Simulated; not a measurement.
# SmSb: the cost of one run

Program: an electronic-structure code. Level of theory: DFT PBE, scalar-relativistic, plane waves, PAW; 4f electrons in the core of a trivalent norm-conserving potential. These are calculated values, not measurements.

1 further run of the same task is left out (it didn't finish).

## (1) The structure to begin with

The structure is cubic, space group Pm-3m (No. 221). Conventional cell: a = 3.813 Å, b = 3.813 Å, c = 3.813 Å, α = 90.00°, β = 90.00°, γ = 90.00°. Sm (site symmetry m-3m) is surrounded by 8 Sb at 3.30 Å. Around Sb (site symmetry m-3m) lie 8 Sm at 3.30 Å.

Structure file:

```
CELL_PARAMETERS angstrom
3.81269 0.00000 0.00000
0.00000 3.81269 0.00000
0.00000 0.00000 3.81269
ATOMIC_POSITIONS crystal
Sm 0.00000 0.00000 0.00000
Sb 0.50000 0.50000 0.50000
```

A structure generator made this guess: random cell by space group and Wyckoff sites (Pm-3m, No. 221). Its size is a rough estimate.

## (2) The guess as it stands, on a coarse mesh

Contents of input.yaml:

```yaml
crystal:
  lattice:
    - [3.8126948, 0.0, 0.0]
    - [0.0, 3.8126948, 0.0]
    - [0.0, 0.0, 3.8126948]
  atoms:
    - { symbol: Sm, position: [0.0, 0.0, 0.0] }
    - { symbol: Sb, position: [0.5, 0.5, 0.5] }
basis:
  ecutwfc: 690
kpoints:
  mp_grid: { grid: [4, 4, 4] }
hamiltonian:
  xc: pbe
  pseudopotentials:
    kind: paw
    paw: { Sm: "pseudopotentials/pbe/nc/lanthanide_3plus/Sm.nc.paw" }
scf:
  occupations: { method: gaussian, width: 0.1 }
  lower_state_search: "off"
output:
  forces: true
  stress: true
  eigenvalues: true
```

Command:

```sh
dft run input.yaml --threads 1 --pin off --max-ram 2560MiB --backend cpu --events-out ev --progress --plain --runs-dir out
```

What time and memory should one allow on 1 thread of Arm Neoverse V1, shared host?

About 1.6 s, with a peak of 0.28 GiB.
